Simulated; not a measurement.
# Zn: one candidate structure, part 2 of 2

Aim: relax Zn from this start, simple hexagonal type (P6/mmm, No. 191), and see where it ends.

DFT PBE, scalar-relativistic, plane waves, PAW. Earlier steps stand in the parts before.

### 4 Full relaxation

The input, input.yaml:

```yaml
crystal:
  lattice:
    - [2.6537209242, 0.0, 0.0]
    - [-1.3268604621, 2.2981897349, 0.0]
    - [0.0, 0.0, 2.7818242429]
  atoms:
    - { symbol: Zn, position: [0.0, 0.0, 0.0] }
basis:
  ecutwfc: 420
kpoints:
  mp_grid: { grid: [24, 24, 20] }
hamiltonian:
  xc: pbe
scf:
  occupations: { method: gaussian, width: 0.1 }
output:
  forces: true
  stress: true
  eigenvalues: true
relax:
  adjacent_minimum: "off"
  f_tol: 0.01
  max_steps: 80
  cell: { stress_tol: 0.05 }
```

Log:

```text
Warning: RAYON_NUM_THREADS=1 ignored (pool sized by the plan → 1); use --threads N
Engine: dft, x86_64-unknown-linux-gnu
Pseudopotentials: kind: paw
Pseudopotential: Zn, paw, valence charge 12, recommended cutoff 420 eV (normal), Zn.paw
Functional definition: PBE
  parameter kappa = 0.804
  parameter beta = 0.06672455060314922
  exchange = pbe_x(kappa = kappa, mu = beta*pi^2/3)
  correlation = pbe_c(beta = beta)
Crystal: 1 atoms, lattice volume = 16.966 Å³
Basis set: ecut = 420 eV, 339 PW (Γ), exchange–correlation on 36×36×40 points (8 copies of the dense FFT grid, shifted against one another)
Bands: 10, of which v1, the nominal top of the filled ones, is band 6 counted from 1 (5 counted from 0)
Symmetry: 24 space group operations
Space group: P6/mmm (ITA 191), of the structure as read, at distance tolerance 2.6e-5 Å
k-points: 671 of 11520
Non-local potential: Zn, projectors of the file, l = 0: 2, l = 1: 2, l = 2: 3, l = 3: 1
PAW form: soft (Blöchl's): semilocal exchange-correlation on the pseudo side does not see the compensation charge
PAW one-centre angular grid: Zn, 590 points (default); XC on 64 Gauss nodes
Initial density: superposition of atomic densities (neutral atoms: chi_scale 0, normalization atom), corrected by the library's trained network
Initial wavefunctions: pseudopotential atomic-orbital guess
Functional: x = pbe(κ = 0.804, μ = 0.2195149727645171), c = pbe(β = 0.06672455060314922)
SCF iter   1: F=—  HF=-3318.904830 eV  |F-HF|=—  |Δ(HF+E_count)|=         —  Δρ=4.79e-3  dr2=3.16e-3  ethr=1.77e-3  ⟨swp⟩=5.1  Hψ=42919  notcnv=0
preconditioner: auto → none  [metal: Δε(μ)=0.003 eV  Ē_g=16.566 eV  σ=0.100 eV  W_gap=0.02  n_scr=2 (ndim 8)  ℏωp=31.2 eV  f_vac=0.000  D(μ)=0.37/eV (n_scr^D=0)  sad-step TF]
SCF iter   2: F=—  HF=-3318.904277 eV  |F-HF|=—  |Δ(HF+E_count)|=   5.54e-4  Δρ=2.22e-3  dr2=8.79e-4  ethr=2.63e-5  ⟨swp⟩=2.5  Hψ=16114  notcnv=0
SCF iter   3: F=—  HF=-3318.903888 eV  |F-HF|=—  |Δ(HF+E_count)|=   3.89e-4  Δρ=9.25e-4  dr2=1.65e-4  ethr=7.32e-6  ⟨swp⟩=2.0  Hψ=10166  notcnv=0
SCF iter   4: F=—  HF=-3318.903852 eV  |F-HF|=—  |Δ(HF+E_count)|=   3.59e-5  Δρ=3.75e-4  dr2=2.37e-5  ethr=1.37e-6  ⟨swp⟩=1.0  Hψ=6673  notcnv=0
SCF iter   5: F=—  HF=-3318.903846 eV  |F-HF|=—  |Δ(HF+E_count)|=   6.29e-6  Δρ=4.44e-5  dr2=3.92e-7  ethr=1.98e-7  ⟨swp⟩=2.2  Hψ=10437  notcnv=0
SCF iter   6: F=-3318.903846 eV  HF=-3318.903846 eV  |F-HF|=3.19e-8  |Δ(HF+E_count)|=   1.46e-9  Δρ=1.75e-5  dr2=2.80e-8  ethr=8.33e-10  ⟨swp⟩=5.5  Hψ=33271  notcnv=0
SCF 1 converged in 6 iterations: F = -3318.903846 eV  dr2 = 2.80e-8
relax step   1: F+E_penalty+E_count = -3318.90384554 eV  Δ(F+E_penalty+E_count) = +0.000e0 eV  max|allowed force component| = 0.000e0 eV/Å  Δτ_max = 0.0000 Å  P = -0.284 GPa  Ω = 16.966 Å³  (6 SCF iters, dr2 threshold 1.00e-7 eV, accepted)
Crystal: 1 atoms, lattice volume = 17.036 Å³
Initial density: handed on by an earlier stage of this run
Initial wavefunctions: those handed on with the density
iter 1 solved again at ethr=1.51e-6 eV; its pass at ethr=3.10e-3 eV (dr2=1.82e-4 eV) is discarded
SCF iter   1: F=—  HF=-3318.908216 eV  |F-HF|=—  |Δ(HF+E_count)|=         —  Δρ=9.59e-4  dr2=1.91e-4  ethr=1.51e-6  ⟨swp⟩=2.0  Hψ=64244  notcnv=0
preconditioner: auto → none  [metal: Δε(μ)=0.061 eV  Ē_g=16.521 eV  σ=0.100 eV  W_gap=0.31  n_scr=2 (ndim 8)  ℏωp=31.2 eV  f_vac=0.000  D(μ)=0.33/eV (n_scr^D=0)]
SCF iter   2: F=—  HF=-3318.908174 eV  |F-HF|=—  |Δ(HF+E_count)|=   4.24e-5  Δρ=4.00e-4  dr2=2.84e-5  ethr=1.51e-6  ⟨swp⟩=1.5  Hψ=8261  notcnv=0
SCF iter   3: F=—  HF=-3318.908171 eV  |F-HF|=—  |Δ(HF+E_count)|=   2.84e-6  Δρ=3.27e-4  dr2=1.05e-5  ethr=2.37e-7  ⟨swp⟩=2.0  Hψ=10460  notcnv=0
SCF iter   4: F=—  HF=-3318.908166 eV  |F-HF|=—  |Δ(HF+E_count)|=   5.14e-6  Δρ=4.27e-5  dr2=1.04e-7  ethr=8.79e-8  ⟨swp⟩=2.0  Hψ=10197  notcnv=0
SCF iter   5: F=-3318.908166 eV  HF=-3318.908166 eV  |F-HF|=1.84e-9  |Δ(HF+E_count)|=   1.06e-8  Δρ=3.36e-6  dr2=1.42e-9  ethr=8.33e-10  ⟨swp⟩=5.2  Hψ=34503  notcnv=0
SCF 2 converged in 5 iterations: F = -3318.908166 eV  dr2 = 1.42e-9
relax step   2: F+E_penalty+E_count = -3318.90816598 eV  Δ(F+E_penalty+E_count) = -4.320e-3 eV  max|allowed force component| = 0.000e0 eV/Å  Δτ_max = 0.0000 Å  P = -0.445 GPa  Ω = 17.036 Å³  energy of the carried Pulay correction = -3.722e-5 eV  (5 SCF iters, dr2 threshold 1.00e-7 eV, accepted)
Crystal: 1 atoms, lattice volume = 16.756 Å³
iter 1 solved again at ethr=6.31e-5 eV; its pass at ethr=3.10e-3 eV (dr2=7.57e-3 eV) is discarded
SCF iter   1: F=—  HF=-3318.918356 eV  |F-HF|=—  |Δ(HF+E_count)|=         —  Δρ=7.32e-3  dr2=7.65e-3  ethr=6.31e-5  ⟨swp⟩=1.5  Hψ=71342  notcnv=0
preconditioner: auto → none  [metal: Δε(μ)=0.012 eV  Ē_g=16.712 eV  σ=0.100 eV  W_gap=0.07  n_scr=2 (ndim 8)  ℏωp=31.4 eV  f_vac=0.000  D(μ)=0.33/eV (n_scr^D=0)]
SCF iter   2: F=—  HF=-3318.916605 eV  |F-HF|=—  |Δ(HF+E_count)|=   1.75e-3  Δρ=2.58e-3  dr2=9.61e-4  ethr=6.31e-5  ⟨swp⟩=2.0  Hψ=11541  notcnv=0
SCF iter   3: F=—  HF=-3318.916243 eV  |F-HF|=—  |Δ(HF+E_count)|=   3.62e-4  Δρ=1.97e-3  dr2=4.15e-4  ethr=8.01e-6  ⟨swp⟩=2.0  Hψ=10729  notcnv=0
SCF iter   4: F=—  HF=-3318.916106 eV  |F-HF|=—  |Δ(HF+E_count)|=   1.37e-4  Δρ=1.97e-4  dr2=2.46e-6  ethr=3.46e-6  ⟨swp⟩=2.2  Hψ=12030  notcnv=0
SCF iter   5: F=—  HF=-3318.916103 eV  |F-HF|=—  |Δ(HF+E_count)|=   2.84e-6  Δρ=3.55e-5  dr2=1.19e-7  ethr=2.05e-8  ⟨swp⟩=2.1  Hψ=11787  notcnv=0
SCF iter   6: F=-3318.916103 eV  HF=-3318.916103 eV  |F-HF|=4.72e-9  |Δ(HF+E_count)|=   6.68e-9  Δρ=7.55e-6  dr2=4.11e-9  ethr=8.33e-10  ⟨swp⟩=6.4  Hψ=38021  notcnv=0
SCF 3 converged in 6 iterations: F = -3318.916103 eV  dr2 = 4.11e-9
relax step   3: F+E_penalty+E_count = -3318.91610289 eV  Δ(F+E_penalty+E_count) = -7.937e-3 eV  max|allowed force component| = 0.000e0 eV/Å  Δτ_max = 0.0000 Å  P = +1.978 GPa  Ω = 16.756 Å³  energy of the carried Pulay correction = +9.512e-5 eV  (6 SCF iters, dr2 threshold 1.00e-7 eV, accepted)
Crystal: 1 atoms, lattice volume = 17.422 Å³
Basis set: ecut = 420 eV, 353 PW (Γ), exchange–correlation on 36×36×40 points (8 copies of the dense FFT grid, shifted against one another)
iter 1 solved again at ethr=7.36e-6 eV; its pass at ethr=3.10e-3 eV (dr2=8.83e-4 eV) is discarded
SCF iter   1: F=—  HF=-3318.920088 eV  |F-HF|=—  |Δ(HF+E_count)|=         —  Δρ=2.83e-3  dr2=9.47e-4  ethr=7.36e-6  ⟨swp⟩=2.1  Hψ=71662  notcnv=0
preconditioner: auto → none  [metal: Δε(μ)=0.029 eV  Ē_g=16.503 eV  σ=0.100 eV  W_gap=0.16  n_scr=2 (ndim 8)  ℏωp=30.8 eV  f_vac=0.000  D(μ)=0.29/eV (n_scr^D=0)]
SCF iter   2: F=—  HF=-3318.919880 eV  |F-HF|=—  |Δ(HF+E_count)|=   2.08e-4  Δρ=1.14e-3  dr2=9.92e-5  ethr=7.36e-6  ⟨swp⟩=2.1  Hψ=10720  notcnv=0
SCF iter   3: F=—  HF=-3318.919778 eV  |F-HF|=—  |Δ(HF+E_count)|=   1.01e-4  Δρ=3.40e-4  dr2=1.72e-5  ethr=8.27e-7  ⟨swp⟩=2.2  Hψ=11103  notcnv=0
SCF iter   4: F=—  HF=-3318.919764 eV  |F-HF|=—  |Δ(HF+E_count)|=   1.37e-5  Δρ=4.69e-5  dr2=2.92e-7  ethr=1.43e-7  ⟨swp⟩=2.1  Hψ=10197  notcnv=0
SCF iter   5: F=-3318.919764 eV  HF=-3318.919764 eV  |F-HF|=5.58e-9  |Δ(HF+E_count)|=   1.14e-7  Δρ=1.71e-5  dr2=2.42e-8  ethr=8.33e-10  ⟨swp⟩=7.4  Hψ=42413  notcnv=0
SCF 4 converged in 5 iterations: F = -3318.919764 eV  dr2 = 2.42e-8
relax step   4: F+E_penalty+E_count = -3318.91976449 eV  Δ(F+E_penalty+E_count) = -3.662e-3 eV  max|allowed force component| = 0.000e0 eV/Å  Δτ_max = 0.0000 Å  P = -0.050 GPa  Ω = 17.422 Å³  energy of the carried Pulay correction = -2.389e-4 eV  (5 SCF iters, dr2 threshold 1.00e-7 eV, accepted)
Crystal: 1 atoms, lattice volume = 17.447 Å³
iter 1 solved again at ethr=1.07e-7 eV; its pass at ethr=3.10e-3 eV (dr2=1.28e-5 eV) is discarded
SCF iter   1: F=—  HF=-3318.919815 eV  |F-HF|=—  |Δ(HF+E_count)|=         —  Δρ=3.38e-4  dr2=1.97e-5  ethr=1.07e-7  ⟨swp⟩=3.0  Hψ=67222  notcnv=0
preconditioner: auto → none  [metal: Δε(μ)=0.033 eV  Ē_g=16.460 eV  σ=0.100 eV  W_gap=0.19  n_scr=2 (ndim 8)  ℏωp=30.8 eV  f_vac=0.000  D(μ)=0.26/eV (n_scr^D=0)]
SCF iter   2: F=—  HF=-3318.919802 eV  |F-HF|=—  |Δ(HF+E_count)|=   1.21e-5  Δρ=1.13e-4  dr2=2.46e-6  ethr=1.07e-7  ⟨swp⟩=2.0  Hψ=10076  notcnv=0
SCF iter   3: F=—  HF=-3318.919802 eV  |F-HF|=—  |Δ(HF+E_count)|=   6.20e-7  Δρ=9.67e-5  dr2=9.45e-7  ethr=2.05e-8  ⟨swp⟩=2.0  Hψ=10692  notcnv=0
SCF iter   4: F=-3318.919802 eV  HF=-3318.919802 eV  |F-HF|=1.02e-9  |Δ(HF+E_count)|=   3.34e-7  Δρ=1.04e-5  dr2=7.52e-9  ethr=4.88e-10  ⟨swp⟩=4.8  Hψ=35820  notcnv=0
SCF 5 converged in 4 iterations: F = -3318.919802 eV  dr2 = 7.52e-9
relax step   5: F+E_penalty+E_count = -3318.91980153 eV  Δ(F+E_penalty+E_count) = -3.704e-5 eV  max|allowed force component| = 0.000e0 eV/Å  Δτ_max = 0.0000 Å  P = +0.021 GPa  Ω = 17.447 Å³  energy of the carried Pulay correction = -2.517e-4 eV  (4 SCF iters, dr2 threshold 5.85e-8 eV, accepted)
Basis set: ecut = 420 eV, 353 PW (Γ), exchange–correlation on 36×36×48 points (8 copies of the dense FFT grid, shifted against one another)
Initial wavefunctions: pseudopotential atomic-orbital guess (no wavefunctions were taken with the density)
iter 1 solved again at ethr=4.09e-7 eV; its pass at ethr=3.10e-3 eV (dr2=4.90e-5 eV) is discarded
SCF iter   1: F=—  HF=-3318.918861 eV  |F-HF|=—  |Δ(HF+E_count)|=         —  Δρ=1.18e-3  dr2=6.17e-6  ethr=4.09e-7  ⟨swp⟩=2.3  Hψ=59423  notcnv=0
preconditioner: auto → none  [metal: Δε(μ)=0.035 eV  Ē_g=16.462 eV  σ=0.100 eV  W_gap=0.19  n_scr=2 (ndim 8)  ℏωp=30.8 eV  f_vac=0.000  D(μ)=0.26/eV (n_scr^D=0)]
SCF iter   2: F=—  HF=-3318.920135 eV  |F-HF|=—  |Δ(HF+E_count)|=   1.27e-3  Δρ=5.98e-4  dr2=2.54e-6  ethr=5.14e-8  ⟨swp⟩=2.2  Hψ=10333  notcnv=0
SCF iter   3: F=—  HF=-3318.920471 eV  |F-HF|=—  |Δ(HF+E_count)|=   3.36e-4  Δρ=2.46e-4  dr2=4.56e-7  ethr=2.11e-8  ⟨swp⟩=2.0  Hψ=10334  notcnv=0
SCF iter   4: F=—  HF=-3318.920537 eV  |F-HF|=—  |Δ(HF+E_count)|=   6.64e-5  Δρ=1.93e-5  dr2=4.56e-9  ethr=3.80e-9  ⟨swp⟩=2.0  Hψ=10709  notcnv=0
SCF iter   5: F=—  HF=-3318.920538 eV  |F-HF|=—  |Δ(HF+E_count)|=   3.86e-7  Δρ=3.21e-6  dr2=4.73e-10  ethr=3.80e-11  ⟨swp⟩=2.0  Hψ=10661  notcnv=0
SCF iter   6: F=—  HF=-3318.920538 eV  |F-HF|=—  |Δ(HF+E_count)|=   8.88e-9  Δρ=2.50e-7  dr2=1.42e-11  ethr=3.94e-12  ⟨swp⟩=2.6  Hψ=9699  notcnv=0
SCF iter   7: F=-3318.920538 eV  HF=-3318.920538 eV  |F-HF|=4.55e-13  |Δ(HF+E_count)|=  8.19e-12  Δρ=7.63e-8  dr2=1.58e-12  ethr=1.00e-12  ⟨swp⟩=4.7  Hψ=23114  notcnv=0
SCF 6 converged in 7 iterations: F = -3318.920538 eV  dr2 = 1.58e-12
relax step   6: F+E_penalty+E_count = -3318.92053778 eV  Δ(F+E_penalty+E_count) = -7.362e-4 eV  max|allowed force component| = 0.000e0 eV/Å  Δτ_max = 0.0000 Å  P = +0.093 GPa  Ω = 17.447 Å³  stress off target by 1.73e-1 GPa  SCF on the basis re-selected at this cell (its energy is not comparable with the rows above)  (7 SCF iters)
basis re-selected at this cell: Δ(F+E_penalty+E_count) = -7.362e-4 eV, ΔP = +0.072 GPa vs the last step (what re-selecting the basis moved, of the pressure what is left beyond the Pulay correction that the steps carried, after the strain that the cell walked since its last selection, with what the two solves' SCF thresholds leave and, on support functions, any second-order correction that the steps lacked; it is no measure of the basis error at this ecutwfc). The dense FFT grid was sized anew with the basis: this SCF ran on 18×18×24 points, the steps before it on 18×18×20, so part of this shift can come from that change (see relax.cell in the input reference). This SCF's stress stands 1.73e-1 GPa from its target on what of the cell is left free (relax.cell.stress_tol is 5.00e-2 GPa) and its largest allowed force component is 0.00e0 eV/Å (relax.f_tol is 1.00e-2 eV/Å): not within both, so this SCF does not close the relaxation
Crystal: 1 atoms, lattice volume = 17.495 Å³
iter 1 solved again at ethr=1.54e-8 eV; its pass at ethr=3.10e-3 eV (dr2=1.84e-6 eV) is discarded
SCF iter   1: F=—  HF=-3318.920554 eV  |F-HF|=—  |Δ(HF+E_count)|=         —  Δρ=1.21e-4  dr2=3.24e-6  ethr=1.54e-8  ⟨swp⟩=3.3  Hψ=61202  notcnv=0
preconditioner: auto → none  [metal: Δε(μ)=0.019 eV  Ē_g=16.444 eV  σ=0.100 eV  W_gap=0.11  n_scr=2 (ndim 8)  ℏωp=30.8 eV  f_vac=0.000  D(μ)=0.26/eV (n_scr^D=0)]
SCF iter   2: F=—  HF=-3318.920546 eV  |F-HF|=—  |Δ(HF+E_count)|=   8.02e-6  Δρ=6.45e-5  dr2=4.13e-7  ethr=1.54e-8  ⟨swp⟩=2.0  Hψ=10631  notcnv=0
SCF iter   3: F=—  HF=-3318.920546 eV  |F-HF|=—  |Δ(HF+E_count)|=   1.83e-7  Δρ=2.49e-5  dr2=1.06e-7  ethr=6.26e-10  ⟨swp⟩=5.9  Hψ=37202  notcnv=0
SCF iter   4: F=-3318.920546 eV  HF=-3318.920546 eV  |F-HF|=1.14e-8  |Δ(HF+E_count)|=   2.69e-8  Δρ=9.20e-6  dr2=1.57e-8  ethr=6.26e-10  ⟨swp⟩=4.1  Hψ=21649  notcnv=0
SCF 7 converged in 4 iterations: F = -3318.920546 eV  dr2 = 1.57e-8
relax step   7: F+E_penalty+E_count = -3318.92054559 eV  Δ(F+E_penalty+E_count) = -7.812e-6 eV  max|allowed force component| = 0.000e0 eV/Å  Δτ_max = 0.0000 Å  P = +0.018 GPa  Ω = 17.495 Å³  energy of the carried Pulay correction = -2.415e-5 eV  (4 SCF iters, dr2 threshold 7.51e-8 eV, accepted)
iter 1 solved again at ethr=3.24e-7 eV; its pass at ethr=3.10e-3 eV (dr2=3.89e-5 eV) is discarded
SCF iter   1: F=—  HF=-3318.920577 eV  |F-HF|=—  |Δ(HF+E_count)|=         —  Δρ=1.16e-5  dr2=2.00e-8  ethr=3.24e-7  ⟨swp⟩=2.3  Hψ=59471  notcnv=0
eigensolver tolerance schedule: the retry pair's looser diagonalisation over-reported the residual by 1943.48 of it (diagonalisation noise at 0.26 of the residual, at the tolerance the schedule requests for it); recorded, not acted on — ethr = c·dr2/N_el stays at c = 1.0e-1
preconditioner: auto → none  [metal: Δε(μ)=0.021 eV  Ē_g=16.442 eV  σ=0.100 eV  W_gap=0.12  n_scr=2 (ndim 8)  ℏωp=30.8 eV  f_vac=0.000  D(μ)=0.26/eV (n_scr^D=0)]
SCF iter   2: F=—  HF=-3318.920570 eV  |F-HF|=—  |Δ(HF+E_count)|=   7.51e-6  Δρ=3.54e-6  dr2=1.22e-9  ethr=1.67e-10  ⟨swp⟩=2.1  Hψ=10757  notcnv=0
SCF iter   3: F=—  HF=-3318.920570 eV  |F-HF|=—  |Δ(HF+E_count)|=  3.30e-10  Δρ=2.86e-6  dr2=7.77e-10  ethr=1.01e-11  ⟨swp⟩=2.0  Hψ=10756  notcnv=0
SCF iter   4: F=—  HF=-3318.920570 eV  |F-HF|=—  |Δ(HF+E_count)|=  2.86e-10  Δρ=6.94e-7  dr2=2.97e-11  ethr=6.48e-12  ⟨swp⟩=2.0  Hψ=10274  notcnv=0
SCF iter   5: F=-3318.920570 eV  HF=-3318.920570 eV  |F-HF|=4.55e-13  |Δ(HF+E_count)|=  5.59e-11  Δρ=5.97e-8  dr2=3.32e-13  ethr=1.00e-12  ⟨swp⟩=5.2  Hψ=25524  notcnv=0
SCF 8 converged in 5 iterations: F = -3318.920570 eV  dr2 = 3.32e-13
relax step   8: F+E_penalty+E_count = -3318.92056958 eV  Δ(F+E_penalty+E_count) = -2.399e-5 eV  max|allowed force component| = 0.000e0 eV/Å  Δτ_max = 0.0000 Å  P = +0.017 GPa  Ω = 17.495 Å³  stress off target by 3.34e-2 GPa  SCF on the basis re-selected at this cell (its energy is not comparable with the rows above)  (5 SCF iters)
basis re-selected at this cell: Δ(F+E_penalty+E_count) = -2.399e-5 eV, ΔP = -0.001 GPa vs the last step (what re-selecting the basis moved, of the pressure what is left beyond the Pulay correction that the steps carried, after the strain that the cell walked since its last selection, with what the two solves' SCF thresholds leave and, on support functions, any second-order correction that the steps lacked; it is no measure of the basis error at this ecutwfc). This SCF's stress stands 3.34e-2 GPa from its target on what of the cell is left free (relax.cell.stress_tol is 5.00e-2 GPa) and its largest allowed force component is 0.00e0 eV/Å (relax.f_tol is 1.00e-2 eV/Å): within both
SCF converged after 5 iterations
Free energy (F): -3318.920570 eV
Harris-Foulkes:  -3318.920570 eV  (|F-HF|=4.55e-13)
Internal energy: -3318.919283 eV  (E = F + TS)
E sigma→0 (E₀):  -3318.919926 eV
Entropy (-TS):   -0.001287 eV (-1.287 meV/atom)
Fermi energy:    9.004421 eV
--- Per-component energies (eV) ---
  E_band       = 26.127511
  E_kinetic    = 130.694389
  E_local      = -1686.289759  (includes V_loc(G=0)·N_el)
  E_nonlocal   = 610.017923
  E_hartree    = 707.406667
  E_xc         = -137.520260
  E_vxc        = -52.310305  (∫ρ·V_xc dr)
  E_paw        = -1824.237387  (= ΣΔE_a)
  E_vpaw       = -390.797725  (= ΣTr[D̂ρ^β])
  E_aug_tail   = -0.000362  (compensation charges beyond the density's cutoff)
  E_ewald      = -1118.990493
  E_smearing   = -0.001287  (= −TS)
  E_closure    = 0.000000  (closes the sum)
  Σ components = -3318.920570   (vs F -3318.920570, Δ=0.00e0)
--- Forces (eV/Å), atoms counted from 1 ---
  atom   1  Zn     0.00000000     0.00000000     0.00000000
  max |Σ_I F_I| component: 7.81e-32 eV/Å
--- Stress (GPa, compression-positive) ---
        0.009449       0.000000      -0.000000
       -0.000000       0.009449      -0.000000
       -0.000000      -0.000000       0.033438
  P = ⅓ Tr σ = 0.0174 GPa (0.174 kbar)
--- Band table (eV; the first three rows and the last of 671) ---
  k-point 0: bands = ["-0.5880", "1.1303", "1.4609", "1.4609", "2.0646", "2.0646", "15.1906", "19.1725", "29.1359", "29.1359"]
  k-point 1: bands = ["-0.5603", "1.1474", "1.4614", "1.4614", "2.0628", "2.0628", "14.6575", "19.7746", "29.1815", "29.1815"]
  k-point 2: bands = ["-0.4802", "1.2012", "1.4626", "1.4626", "2.0574", "2.0574", "13.5403", "21.0970", "29.3169", "29.3169"]
  k-point 670: bands = ["1.3692", "1.3692", "1.5322", "1.5322", "2.0661", "12.8607", "12.8607", "14.2409", "14.7724", "17.6878"]
--- Relaxed structure (6 steps of the walk, 6 accepted, 2 SCFs on fresh bases) ---
  F+E_penalty+E_count = -3318.92056958 eV   max|allowed force component| = 0.000e0 eV/Å   (the final SCF, on the basis selected at the relaxed cell)
  cell:  # Å, volume = 17.4949 Å³
    - [2.572741324359056, 0.0, 0.0]
    - [-1.286370662179528, 2.228059344260963, 0.0]
    - [0.0, 0.0, 3.05202755449523]
  atoms:
    - { symbol: Zn, position: [0.0, 0.0, 0.0] }
```

Run time: 97 s. Hardware: 1 thread of an x86-64 CPU, shared host; peak memory 0.57 GiB.

The steps of the relaxation:

| step | energy from step 1 (eV/cell) | largest force component (eV/Å) | pressure (GPa) | volume (Å³) |
| --- | --- | --- | --- | --- |
| 1 | 0.0000 | 0.0000 | -0.28 | 16.97 |
| 2 | -0.0043 | 0.0000 | -0.44 | 17.04 |
| 3 | -0.0123 | 0.0000 | 1.98 | 16.76 |
| 4 | -0.0159 | 0.0000 | -0.05 | 17.42 |
| 5 | -0.0160 | 0.0000 | 0.02 | 17.45 |
| 6 | -0.0167 | 0.0000 | 0.09 | 17.45 |
| 7 | -0.0167 | 0.0000 | 0.02 | 17.49 |
| 8 | -0.0167 | 0.0000 | 0.02 | 17.49 |

Step 1 is the start. Steps 6, 8 each repeat the geometry before them on a plane-wave basis chosen anew, so the energy can jump there without any move.

|  | before | after | change |
| --- | --- | --- | --- |
| a (Å) | 2.654 | 2.573 | -3.1 % |
| b (Å) | 2.654 | 2.573 | -3.1 % |
| c (Å) | 2.782 | 3.052 | +9.7 % |
| volume (Å³/atom) | 16.97 | 17.49 | +3.1 % |
| shortest distance (Å) | 2.654 | 2.573 | -3.1 % |
| space group (0.01 Å) | P6/mmm | P6/mmm | same |

Forces and stress were held to the start's 24 operations: a distortion of lower symmetry was not tested.

### 5 Results

What follows sums up all 2 parts. Changes of volume or cell count from the first structure of part 1.

```
       quantity                                                                       value
           cell  a = 2.573 Å, b = 2.573 Å, c = 3.052 Å, α = 90.00°, β = 90.00°, γ = 120.00°
    space group                                                            P6/mmm (No. 191)
         volume                                                               17.49 Å³/atom
gap on the mesh                                                                none (metal)
```

What this shows: The space group stayed P6/mmm, and from the first guess the volume went from 15.42 to 17.49 Å³/atom.
